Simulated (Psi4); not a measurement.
# InCl2O (SMILES [O][In]([Cl])[Cl]) at U-wB97X/def2-SVPD (core potential)

Aim: the vertical doublet–quartet gap of InCl2O at U-wB97X/def2-SVPD (core potential), from 2 runs. 

The calculation is run with Psi4 1.11.

## (1) The structure to begin with

InCl2O: 4 atoms, total charge 0, spin state doublet. As SMILES, `[O][In]([Cl])[Cl]`. Geometry: relaxed at PBE0-D4/def2-TZVP.

Bond lengths: O1–In2 1.989 Å, In2–Cl3 2.293 Å, In2–Cl4 2.293 Å. Angles: O1–In2–Cl3 119.2°, O1–In2–Cl4 119.2°, Cl3–In2–Cl4 121.6°.

## (2) A single-point energy at U-wB97X/def2-SVPD (core potential)

Contents of run.py:

```python
import psi4

psi4.set_memory('2200 MB')
psi4.set_num_threads(1)
psi4.core.set_output_file('psi4.out', False)

m = psi4.geometry("""
0 2
O      1.14574095     1.91618229     3.15130729
In     0.05990432     0.03023562     0.08579357
Cl     1.40142089    -4.05346254    -0.46903002
Cl    -2.50218636     1.99309414    -2.80662124
units au
symmetry c1
""")

psi4.set_options({
    'reference': 'uks',
    'puream': True,
    'e_convergence': 1e-09,
    'd_convergence': 1e-08,
    'scf_type': 'pk',
    'dft_radial_points': 99,
    'dft_spherical_points': 590,
    'maxiter': 100,
})

e, wfn = psi4.energy('wb97x/def2-SVPD', return_wfn=True)
psi4.oeprop(wfn, 'DIPOLE', 'LOWDIN_CHARGES', 'WIBERG_LOWDIN_INDICES')
print(f'wb97x/def2-SVPD energy: {e:.10f} Eh')
for k, v in sorted(psi4.core.scalar_variables().items()):
    print(f'{k:45s} {v:18.10f}')
```

Started as:

```bash
$ python run.py
```

psi4.out (excerpt; [...] marks lines left out):

```text
[...]
    !!!  WARNING: ECP capability is in beta. Please check occupations closely.  !!!
[...]
  Running in c1 symmetry.
[...]
  Nuclear repulsion =  286.555074981075961
[...]
  Multiplicity = 2
[...]
  Nalpha       = 32
  Nbeta        = 31
[...]
    Number of basis functions: 109
[...]
   @UKS iter   1: -1184.79888839664773   -8.75412e-01   9.09750e-03 DIIS/ADIIS
[...]
   @UKS iter  25: -1185.46481608480644   -7.50333e-12   5.53539e-09 DIIS
[...]
   @S^2 Observed:                7.564589389E-01
[...]
    Orbital Energies [Eh]
    ---------------------
    Alpha Occupied:
       1A   -101.497955     2A   -101.497938     3A    -19.286583
       4A     -9.568010     5A     -9.567998     6A     -7.334222
       7A     -7.334207     8A     -7.327619     9A     -7.327608
      10A     -7.327019    11A     -7.327008    12A     -4.863604
      13A     -3.278613    14A     -3.271934    15A     -3.269363
      16A     -1.105687    17A     -0.997969    18A     -0.995304
      19A     -0.963786    20A     -0.961540    21A     -0.947433
      22A     -0.925382    23A     -0.918069    24A     -0.579793
      25A     -0.541840    26A     -0.496324    27A     -0.481958
      28A     -0.478422    29A     -0.455075    30A     -0.447810
      31A     -0.446309    32A     -0.443705
[...]
  @UKS Final Energy: -1185.46481608480644
   => Energetics <=
    Nuclear Repulsion Energy =            286.5550749810759612
    One-Electron Energy =               -2279.3238521539060457
    Two-Electron Energy =                 868.1496058007138572
    DFT Exchange-Correlation Energy =     -60.8456447126900386
    Empirical Dispersion Energy =           0.0000000000000000
    VV10 Nonlocal Energy =                  0.0000000000000000
    Total Energy =                      -1185.4648160848064435
[...]
 Multipole Moments:
 ------------------------------------------------------------------------------------
     Multipole            Electronic (a.u.)      Nuclear  (a.u.)        Total (a.u.)
 ------------------------------------------------------------------------------------
 L = 1.  Multiply by 2.5417464519 to convert [e a0] to [Debye]
 Dipole X            :          4.0876057           -4.1223022           -0.0346966
 Dipole Y            :          7.1052876           -7.1651270           -0.0598394
 Dipole Z            :         11.5486369          -11.6460658           -0.0974290
 Magnitude           :                                                    0.1194864
[...]
```

The script printed:

```text
wb97x/def2-SVPD energy: -1185.4648160848 Eh
CURRENT ENERGY                                  -1185.4648160848
CURRENT REFERENCE ENERGY                        -1185.4648160848
DD SOLVATION ENERGY                                 0.0000000000
DFT FUNCTIONAL TOTAL ENERGY                     -1185.4648160848
DFT TOTAL ENERGY                                -1185.4648160848
DFT VV10 ENERGY                                     0.0000000000
DFT XC ENERGY                                     -60.8456447127
GRID ELECTRONS ALPHA                               32.0000002143
GRID ELECTRONS BETA                                31.0000003406
GRID ELECTRONS TOTAL                               63.0000005550
NUCLEAR REPULSION ENERGY                          286.5550749811
ONE-ELECTRON ENERGY                             -2279.3238521539
PCM POLARIZATION ENERGY                             0.0000000000
PE ENERGY                                           0.0000000000
SCF ITERATION ENERGY                            -1185.4648160848
SCF ITERATIONS                                     25.0000000000
SCF TOTAL ENERGY                                -1185.4648160848
TWO-ELECTRON ENERGY                               868.1496058007
XC GRID RADIAL POINTS                              99.0000000000
XC GRID SPHERICAL POINTS                          590.0000000000
XC GRID TOTAL POINTS                           225609.0000000000
```

It took 43 s on 1 thread of Intel Xeon Platinum 8375C at 2.90GHz (Ice Lake), shared host; peak memory 0.89 GiB.

## (3) The quartet: energy and forces at U-wB97X/def2-SVPD (core potential)

Contents of job.json:

```json
{
  "schema_name": "qcschema_input",
  "schema_version": 1,
  "molecule": {
    "schema_name": "qcschema_molecule",
    "schema_version": 2,
    "symbols": ["O", "In", "Cl", "Cl"],
    "geometry": [1.14574095, 1.91618229, 3.15130729, 0.05990432, 0.03023562, 0.08579357, 1.40142089, -4.05346254, -0.46903002, -2.50218636, 1.99309414, -2.80662124],
    "molecular_charge": 0,
    "molecular_multiplicity": 4,
    "fix_symmetry": "c1"
  },
  "driver": "gradient",
  "model": {
    "method": "wb97x",
    "basis": "def2-SVPD"
  },
  "keywords": {
    "reference": "uks",
    "puream": true,
    "e_convergence": 1e-09,
    "d_convergence": 1e-08,
    "scf_type": "pk",
    "dft_radial_points": 99,
    "dft_spherical_points": 590,
    "maxiter": 100,
    "scf_properties": ["MULLIKEN_CHARGES", "MAYER_INDICES", "WIBERG_LOWDIN_INDICES"]
  }
}
```

Started as:

```bash
$ psi4 --qcschema job.json -n 1 --memory 2200MB
```

stdout (excerpt; [...] marks lines left out):

```text
[...]
    !!!  WARNING: ECP capability is in beta. Please check occupations closely.  !!!
[...]
  Running in c1 symmetry.
[...]
  Nuclear repulsion =  286.555074981075961
[...]
  Multiplicity = 4
[...]
  Nalpha       = 33
  Nbeta        = 30
[...]
    Number of basis functions: 109
[...]
   @UKS iter   1: -1184.36661612059811   -4.43140e-01   1.00420e-02 DIIS/ADIIS
[...]
   @UKS iter  30: -1185.28246901100624   -1.47793e-10   9.96835e-09 DIIS
[...]
   @S^2 Observed:                3.765618452E+00
[...]
  @UKS Final Energy: -1185.28246901100624
   => Energetics <=
    Nuclear Repulsion Energy =            286.5550749810759612
    One-Electron Energy =               -2279.7462198197745238
    Two-Electron Energy =                 868.7558023273669505
    DFT Exchange-Correlation Energy =     -60.8471264996744594
    Empirical Dispersion Energy =           0.0000000000000000
    VV10 Nonlocal Energy =                  0.0000000000000000
    Total Energy =                      -1185.2824690110062420
[...]
 Multipole Moments:
 ------------------------------------------------------------------------------------
     Multipole            Electronic (a.u.)      Nuclear  (a.u.)        Total (a.u.)
 ------------------------------------------------------------------------------------
 L = 1.  Multiply by 2.5417464519 to convert [e a0] to [Debye]
 Dipole X            :          4.6422397           -4.1223022            0.5199375
 Dipole Y            :          8.0683416           -7.1651270            0.9032146
 Dipole Z            :         13.1139824          -11.6460658            1.4679166
 Magnitude           :                                                    1.8002530
[...]
  -Total Gradient:
     Atom            X                  Y                   Z
    ------   -----------------  -----------------  -----------------
       1       -0.036398335451    -0.063213282941    -0.102749076914
       2        0.024325179162     0.042254137644     0.068653363196
       3       -0.014176414211     0.041503486967     0.004750755977
       4        0.026078645419    -0.020841464988     0.028862596582
[...]
```

The result, in JSON:

```text
{
 "driver": "gradient",
 "model": {
  "method": "wb97x",
  "basis": "def2-SVPD"
 },
 "success": true,
 "return_result": [-0.036398335451218004, -0.06321328294113056, -0.10274907691382446, 0.0243251791616192, 0.04225413764403216, 0.06865336319637456, -0.0141764142111145, 0.04150348696700844, 0.0047507559772251365, 0.02607864541923747, -0.02084146498844741, 0.028862596582146356],
 "properties": {
  "calcinfo_nbasis": 109,
  "calcinfo_nmo": 109,
  "calcinfo_nalpha": 33,
  "calcinfo_nbeta": 30,
  "calcinfo_natom": 4,
  "nuclear_repulsion_energy": 286.55507498107596,
  "return_energy": -1185.2824690110062,
  "return_gradient": [-0.036398335451218004, -0.06321328294113056, -0.10274907691382446, 0.0243251791616192, 0.04225413764403216, 0.06865336319637456, -0.0141764142111145, 0.04150348696700844, 0.0047507559772251365, 0.02607864541923747, -0.02084146498844741, 0.028862596582146356],
  "scf_one_electron_energy": -2279.7462198197745,
  "scf_two_electron_energy": 868.755802327367,
  "scf_xc_energy": -60.84712649967446,
  "scf_dipole_moment": [0.5199374752421466, 0.9032146030304737, 1.4679165956202542],
  "scf_total_energy": -1185.2824690110062,
  "scf_total_gradient": [-0.036398335451218004, -0.06321328294113056, -0.10274907691382446, 0.0243251791616192, 0.04225413764403216, 0.06865336319637456, -0.0141764142111145, 0.04150348696700844, 0.0047507559772251365, 0.02607864541923747, -0.02084146498844741, 0.028862596582146356],
  "scf_iterations": 30
 }
}
```

Run time: 72 s. Hardware: 1 thread of Intel Xeon Platinum 8375C at 2.90GHz (Ice Lake), shared host; peak memory 0.89 GiB.

## (4) Summary of results

Level: U-wB97X/def2-SVPD (core potential).

| quantity | value |
| --- | --- |
| doublet: total energy | -1185.46482 Eh |
| doublet: dipole moment | 0.30 D |
| doublet: HOMO energy (highest over α and β) | -11.84 eV |
| doublet: LUMO energy (lowest over α and β) | -2.37 eV |
| doublet: ⟨S²⟩ | 0.756 |
| quartet: total energy | -1185.28247 Eh |
| quartet: dipole moment | 4.58 D |
| quartet: HOMO energy (highest over α and β) | -6.84 eV |
| quartet: LUMO energy (lowest over α and β) | -5.69 eV |
| quartet: ⟨S²⟩ | 3.766 |
| quartet: largest force on an atom | 6.480 eV/Å |
| vertical energy of the quartet above the doublet | 4.962 eV |

**Reading.** At this shape the quartet lies 4.96 eV (479 kJ/mol) above the doublet. Mulliken charges (quartet) run from -0.52 on Cl4 to +0.89 on In2; in a basis this large or diffuse they mean little.
